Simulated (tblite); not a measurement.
# C3H6B (SMILES BC1[CH]C1) at GFN1-xTB

What is the vertical doublet–quartet gap of C3H6B at GFN1-xTB? The job is set up through an ASE script.

The calculation is run with tblite 0.8.0.

12 further runs of the same task are left out: 12 set aside as unsound or not needed.

### 1 The structure to begin with

The species is C3H6B (10 atoms), meant as a doublet with charge 0. As SMILES, `BC1[CH]C1`. The coordinates come from a GFN2-xTB relaxation.

Bond lengths: B1–C2 1.539 Å, C2–C3 1.481 Å, C2–C4 1.553 Å, C3–C4 1.443 Å, B1–H5 1.170 Å, B1–H6 1.169 Å, C2–H7 1.091 Å, C3–H8 1.070 Å, C4–H9 1.087 Å, C4–H10 1.081 Å. Some angles: B1–C2–C3 122.2°, B1–C2–C4 117.7°, C3–C2–C4 56.7°, C2–C3–C4 64.1°, C2–C4–C3 59.1°, B1–C2–H7 117.0°, C3–C2–H7 113.9°, C4–C2–H7 115.6°, C2–B1–H5 120.0°, C2–B1–H6 119.7°.

### 2 Energy and gradient at GFN1-xTB

start.xyz

```xyz
10

B     -1.238520     0.713360    -0.664790
C     -0.093710    -0.285440    -0.421400
C      0.126200    -0.927700     0.895100
C      1.037580     0.138170     0.554730
H     -1.742870     0.778820    -1.718020
H     -1.590860     1.413990     0.201750
H      0.219760    -0.896260    -1.269290
H      0.297680    -1.961880     1.110710
H      2.069370    -0.079550     0.291380
H      0.915360     1.106510     1.019820
```

run.py

```python
import json
import numpy as np
from ase.io import read
from tblite.ase import TBLite
from ase.units import kJ, mol as mol_
from ase.units import Debye

system = read("start.xyz")
start = system.get_positions()

system.calc = TBLite(
    method="GFN1-xTB",
    multiplicity=2,
    accuracy=0.1,
    spin_polarization=1.0,
    verbosity=0,
)
print(f"Energy: {system.get_potential_energy() / (kJ / mol_):.6f} kJ/mol")
print(f"Dipole: {np.linalg.norm(system.get_dipole_moment()) / Debye:.4f} D")
print("Charges:", np.round(system.get_charges(), 4))
print("Forces (eV/angstrom):")
for a, F in zip(system, system.get_forces()):
    print(f"{a.symbol:<2} {F[0]:11.6f} {F[1]:11.6f} {F[2]:11.6f}")
json.dump(dict(energy=system.get_potential_energy(), forces=system.get_forces().tolist(), dipole=system.get_dipole_moment().tolist(), charges=system.get_charges().tolist(),
               symbols=system.get_chemical_symbols(), start=start.tolist(), final=system.positions.tolist()), open("results.json", "w"))
```

Launch:

```console
$ python run.py
```

What it wrote:

```text
Energy: -28441.742125 kJ/mol
Dipole: 1.4941 D
Charges: [ 0.1896 -0.0849 -0.0544 -0.0242 -0.0831 -0.0855  0.031   0.0402  0.0357
  0.0356]
Forces (eV/angstrom):
B     0.475745   -0.415405    0.143799
C     0.070270    0.162480   -0.115788
C    -0.205034    0.084363    0.268870
C    -0.041417   -0.002544   -0.220397
H    -0.171421    0.037131   -0.326406
H    -0.151156    0.255000    0.277182
H     0.010631    0.016505   -0.024595
H     0.055885   -0.199308   -0.017481
H     0.001102   -0.043134   -0.046661
H    -0.044605    0.104912    0.061477
```

Run time: 0.82 s. Hardware: 1 thread of Intel Xeon at 2.70GHz, shared host.

### 3 The quartet at the same level

run.py

```python
import json
import numpy as np
from ase import Atoms
from ase.units import Bohr
from tblite.ase import TBLite
from ase.units import kcal, mol as mol_
from ase.units import Debye

mol = Atoms(["B", "C", "C", "C", "H", "H", "H", "H", "H", "H"], positions=Bohr * np.array([
    [-2.340464, 1.348055, -1.256271],
    [-0.177086, -0.539403, -0.796331],
    [0.238483, -1.753099, 1.691494],
    [1.960742, 0.261103, 1.048288],
    [-3.293547, 1.471757, -3.246587],
    [-3.006290, 2.672054, 0.381252],
    [0.415286, -1.693686, -2.398610],
    [0.562534, -3.707416, 2.098938],
    [3.910543, -0.150328, 0.550628],
    [1.729780, 2.091001, 1.927180],
]))
start = mol.get_positions()

mol.calc = TBLite(
    method="GFN1-xTB",
    charge=0,
    multiplicity=4,
    accuracy=0.1,
    spin_polarization=1.0,
    verbosity=0,
)
print(f"E: {mol.get_potential_energy() / (kcal / mol_):.6f} kcal/mol")
print(f"Dipole: {np.linalg.norm(mol.get_dipole_moment()) / Debye:.4f} D")
print("Charges:", np.round(mol.get_charges(), 4))
print("Forces (eV/angstrom):")
for a, F in zip(mol, mol.get_forces()):
    print(f"{a.symbol:<2} {F[0]:11.6f} {F[1]:11.6f} {F[2]:11.6f}")
json.dump(dict(energy=mol.get_potential_energy(), forces=mol.get_forces().tolist(), dipole=mol.get_dipole_moment().tolist(), charges=mol.get_charges().tolist(),
               symbols=mol.get_chemical_symbols(), start=start.tolist(), final=mol.positions.tolist()), open("results.json", "w"))
```

Launch:

```console
$ python run.py
```

What it wrote:

```text
E: -6697.357616 kcal/mol
Dipole: 1.2051 D
Charges: [-0.1996 -0.0286 -0.0449 -0.0282  0.1038  0.0495  0.043   0.0369  0.0311
  0.0369]
Forces (eV/angstrom):
B     0.907263   -0.769015    0.507794
C     0.277801    0.372169    0.135237
C    -1.195861   -1.078162    0.249589
C     0.849348    0.904244   -1.125127
H    -0.397422    0.319265   -0.319955
H    -0.701231    0.614570   -0.012179
H     0.062654   -0.142808    0.043797
H     0.185484   -0.206849    0.197227
H     0.086235   -0.083049    0.115807
H    -0.074271    0.069634    0.207809
```

It took 0.23 s on 1 thread of Intel Xeon at 2.70GHz, shared host.

### 4 Summary of results

At GFN1-xTB:

| quantity | value |
| --- | --- |
| doublet: total energy | -10.83289 Eh |
| doublet: dipole moment | 1.49 D |
| doublet: largest force on an atom | 0.648 eV/Å |
| quartet: total energy | -10.67292 Eh |
| quartet: dipole moment | 1.21 D |
| quartet: largest force on an atom | 1.675 eV/Å |
| vertical energy of the quartet above the doublet | 4.353 eV |

What this shows: At this shape the quartet lies 4.35 eV (420 kJ/mol) above the doublet. The largest force (doublet) is 0.65 eV/Å: the shape isn't a stationary point for this species at this level. Mulliken charges (doublet) run from -0.09 on H6 to +0.19 on B1.
